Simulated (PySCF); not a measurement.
# C₃H₉GeO−: a tour of settings, part 2 of 2

PySCF 2.14.0. Atoms count from 0.

## 6. Spin-spin couplings: mPW1PW91/pcseg-1

The job: settings as JSON, then the geometry in Å.

```
{"job": {"kind": "j", "xc": "mPW1PW91", "basis": "pcseg-1", "scf": {"aux": "def2-qzvpp-jkfit"}}, "charge": -1, "multiplicity": 1}
C     -1.216049     1.224084    -0.562035
C     -0.114308     0.208241    -0.234019
C     -0.662479    -0.942365     0.607003
O      0.921036     0.858669     0.430748
Ge     2.649379     0.214125     0.474405
H     -0.802513     2.035810    -1.157373
H     -1.619733     1.642350     0.359639
H     -2.020834     0.746501    -1.119561
H      0.272804    -0.215713    -1.174291
H      0.185536    -1.562250     0.887321
H     -1.383547    -1.532424     0.042777
H     -1.134655    -0.558846     1.511405
H      2.351446    -1.612492     1.289585
H      2.573236    -0.506164    -1.377770
```

Level: mPW1PW91/pcseg-1 indirect spin-spin coupling, non-relativistic, gas phase.

The log of the run:

```text
final grid: 106224 points
cycle   1  E = -2271.6819794016  dE = -5.403e-01  |g| = 7.290e-01  |ddm| = 3.394e+00
cycle   2  E = -2271.3614059615  dE =  3.206e-01  |g| = 1.441e+00  |ddm| = 2.444e+00
cycle   3  E = -2271.7977502630  dE = -4.363e-01  |g| = 1.513e-01  |ddm| = 1.789e+00
cycle   4  E = -2271.8029355491  dE = -5.185e-03  |g| = 5.627e-02  |ddm| = 2.024e-01
cycle   5  E = -2271.8037369666  dE = -8.014e-04  |g| = 9.344e-03  |ddm| = 7.456e-02
cycle   6  E = -2271.8037635506  dE = -2.658e-05  |g| = 2.557e-03  |ddm| = 1.734e-02
cycle   7  E = -2271.8037650028  dE = -1.452e-06  |g| = 7.434e-04  |ddm| = 2.879e-03
cycle   8  E = -2271.8037651445  dE = -1.417e-07  |g| = 1.417e-04  |ddm| = 9.916e-04
cycle   9  E = -2271.8037651505  dE = -5.942e-09  |g| = 2.481e-05  |ddm| = 2.653e-04
cycle  10  E = -2271.8037651507  dE = -1.833e-10  |g| = 6.511e-06  |ddm| = 4.682e-05
converged SCF energy = -2271.8037651507

Indirect spin-spin couplings (Hz)
  i      j    bonds     total        FC       PSO       DSO        SD
  0 C    1 C    1     49.255    49.595    -0.595     0.256         -
  0 C    2 C    2      1.074     1.272    -0.211     0.013         -
  0 C    3 O    2     -7.771    -8.063     0.326    -0.034         -
  0 C    5 H    1    135.137   133.552     0.846     0.739         -
  0 C    6 H    1    133.427   131.826     0.841     0.760         -
  0 C    7 H    1    126.862   125.088     1.047     0.728         -
  0 C    8 H    2      0.670     0.639     0.067    -0.037         -
  0 C    9 H    3      8.518     8.625     0.301    -0.408         -
  0 C   10 H    3      0.383     0.353     0.035    -0.005         -
  0 C   11 H    3      3.883     3.829    -0.011     0.065         -
  0 C   12 H    4      0.335     0.425     0.141    -0.231         -
  0 C   13 H    4     -0.498    -0.509     0.092    -0.081         -
  1 C    2 C    1     49.248    49.661    -0.678     0.265         -
  1 C    3 O    1     17.151    16.598     0.756    -0.202         -
  1 C    5 H    2     -3.940    -4.027     0.042     0.045         -
  1 C    6 H    2     -4.593    -4.695     0.055     0.047         -
  1 C    7 H    2     -0.260    -0.389     0.097     0.032         -
  1 C    8 H    1    151.106   149.872    -0.161     1.395         -
  1 C    9 H    2     -4.662    -4.833     0.014     0.157         -
  1 C   10 H    2     -0.283    -0.391     0.077     0.031         -
  1 C   11 H    2     -4.264    -4.358     0.039     0.055         -
  1 C   12 H    3      2.488     2.509    -0.060     0.039         -
  1 C   13 H    3     10.956    10.846    -0.157     0.267         -
  2 C    3 O    2     -3.569    -3.940     0.403    -0.032         -
  2 C    5 H    3      7.414     7.560     0.277    -0.424         -
  2 C    6 H    3      3.030     3.002    -0.019     0.047         -
  2 C    7 H    3      0.609     0.572    -0.002     0.040         -
  2 C    8 H    2      1.067     0.996     0.063     0.008         -
  2 C    9 H    1    139.932   138.497     0.604     0.832         -
  2 C   10 H    1    126.698   124.796     1.123     0.779         -
  2 C   11 H    1    131.330   129.569     0.941     0.820         -
  2 C   12 H    4      0.238     0.097    -0.088     0.229         -
  2 C   13 H    4      0.164     0.124     0.054    -0.013         -
  3 O    5 H    3     -0.845    -0.669    -0.041    -0.135         -
  3 O    6 H    3     -1.027    -0.809    -0.097    -0.121         -
  3 O    7 H    3     -6.974    -7.143    -0.013     0.182         -
  3 O    8 H    2     -2.759    -2.208    -0.463    -0.088         -
  3 O    9 H    3     -1.113    -0.951    -0.005    -0.157         -
  3 O   10 H    3     -4.111    -4.339     0.040     0.188         -
  3 O   11 H    3     -0.388    -0.199    -0.094    -0.096         -
  3 O   12 H    2     -4.544    -4.518    -0.111     0.085         -
  3 O   13 H    2     -4.470    -4.455    -0.032     0.017         -
  5 H    6 H    2    -12.322   -11.993     1.985    -2.315         -
  5 H    7 H    2    -11.730   -11.323     2.084    -2.491         -
  5 H    8 H    3      2.704     2.449     0.244     0.010         -
  5 H    9 H    4      1.925     2.399     1.267    -1.741         -
  5 H   10 H    4     -0.422    -0.004     1.053    -1.471         -
  5 H   11 H    4     -0.672    -0.265     1.082    -1.489         -
  5 H   12 H    5     -0.646    -0.059     0.526    -1.113         -
  5 H   13 H    5      0.170     0.037     0.058     0.075         -
  6 H    7 H    2    -11.642   -11.251     2.043    -2.434         -
  6 H    8 H    3      8.650     9.387     1.794    -2.531         -
  6 H    9 H    4     -0.658    -0.328     1.032    -1.362         -
  6 H   10 H    4     -0.355    -0.215     0.501    -0.641         -
  6 H   11 H    4      0.251    -0.353    -0.926     1.530         -
  6 H   12 H    5     -0.273     0.053     0.426    -0.752         -
  6 H   13 H    5     -0.399    -0.048     0.640    -0.992         -
  7 H    8 H    3      1.285     1.061     0.217     0.008         -
  7 H   10 H    4      0.640     0.219    -0.719     1.140         -
  7 H   11 H    4     -0.286    -0.244     0.314    -0.357         -
  7 H   12 H    5     -0.546    -0.257     0.504    -0.793         -
  8 H    9 H    3      2.432     2.002     0.197     0.233         -
  8 H   10 H    3      1.609     1.268     0.112     0.229         -
  8 H   11 H    3      8.456     9.157     1.798    -2.499         -
  8 H   12 H    4      0.275     0.239    -0.059     0.095         -
  8 H   13 H    4      0.169    -1.482    -1.355     3.006         -
  9 H   10 H    2    -12.175   -11.920     2.048    -2.302         -
  9 H   11 H    2    -12.762   -12.628     1.919    -2.053         -
  9 H   12 H    5      0.241    -1.458    -1.604     3.303         -
  9 H   13 H    5      0.330     0.055    -0.329     0.605         -
 10 H   11 H    2    -10.563   -10.263     2.074    -2.374         -
 10 H   12 H    5     -0.480    -0.618     0.417    -0.280         -
 11 H   12 H    5      0.172    -0.114     0.171     0.114         -
 11 H   13 H    5     -0.583    -0.146     0.659    -1.096         -
 12 H   13 H    2    -12.614   -12.429    -0.075    -0.110         -
```

It took 15 s on 1 thread of Arm Neoverse V1, shared host; peak memory 0.71 GiB.

This basis has no tight s functions, so the Fermi-contact terms are rough.

Key values: J(C1,H8) 151.1 Hz, J(C0,H5) 132.2 Hz, J(C0,C1) 49.3 Hz (means over like pairs).

## 7. Side by side: NMR shifts

Shifts (ppm), means over like atoms, with basis size and wall time:

```tsv
run	C1	C0	H12	H8	H5	O3	functions	time
PBE0/pcSseg-1	81.9	26.0	7.45	3.67	1.02	119.5	154	17 s
B97-2/pcSseg-0	83.6	28.4	8.45	3.71	1.30	97.5	79	6.8 s
```

## 8. Side by side: spin-spin couplings

Couplings (Hz), each a mean over the pairs like the one named, with basis size and wall time:

```tsv
run	C1–H8	C0–H5	C0–C1	H12–H13	H5–H6	C1–H12	C0–O3	functions	time
PBE0/ANO-RCC-VDZP	119.3	99.9	74.8	-19.3	-17.6	8.0	-6.1	128	21 s
mPW1PW91/pcseg-1	151.1	132.2	49.3	-12.6	-11.9	6.7	-5.7	128	15 s
```

## 9. Outcome

The summary covers parts 1 to 2.

```
                                                               quantity                        value
13C shifts against TMS (PBE0/pcSseg-1, means over atoms taken as alike)               81.9, 26.0 ppm
 1H shifts against TMS (PBE0/pcSseg-1, means over atoms taken as alike)         7.45, 3.67, 1.02 ppm
                                 17O shifts against H2O (PBE0/pcSseg-1)                    119.5 ppm
                              73Ge shifts against GeMe4 (PBE0/pcSseg-1)                       -4 ppm
                                        lowest singlet (PBE0/def2-SVPD)  4.06 eV (305 nm), f = 0.064
                               brightest single state of those computed  state 2, 4.33 eV, f = 0.099
                                                         lowest triplet                      3.40 eV
                      largest coupling of the table (PBE0/ANO-RCC-VDZP)      1J(C,H) C1–H8, 119.3 Hz
                                               range of the shift of O3            97.5 to 119.5 ppm
                                range of J(C1,H8), mean over like pairs            119.3 to 151.1 Hz
```

**Reading.** Single values in the summary come from the first run of each kind that ended normally (PBE0/pcSseg-1; PBE0/def2-SVPD; PBE0/ANO-RCC-VDZP), which need not be the best level. At PBE0/pcSseg-1: The widest tensor belongs to Ge4: span 546 ppm, with a paramagnetic part of -1418 ppm. The lowest singlet, at 4.06 eV, is HOMO→LUMO 0.85, HOMO→LUMO+1 0.12 and is bright; of the 6 states computed, the strongest absorption comes from state 2 at 4.33 eV. The lowest triplet lies 0.66 eV below the lowest singlet (triplets in Tamm-Dancoff, singlets in full TDDFT). The lowest singlet lies above −ε(HOMO); no detachment energy was computed, so the anion's states may not be bound. Of the pairs tabulated at PBE0/ANO-RCC-VDZP, C1–H8 couples most strongly (119.3 Hz; Fermi contact 117.9 Hz). Couplings across rotatable bonds belong to this one conformer; where others are populated, the observed values are averages. Among the atoms with a shift in every run: Across the 2 runs the shift of O3 moves most, between 97.5 (B97-2/pcSseg-0) and 119.5 ppm (PBE0/pcSseg-1). The coupling C1–H8, as a mean over pairs of its kind, runs from 119.3 Hz (PBE0/ANO-RCC-VDZP) to 151.1 Hz (mPW1PW91/pcseg-1). Spin-orbit coupling is left out, which matters for shieldings and couplings at and beside the heavy atoms. Couplings from bases without tight functions are rough.
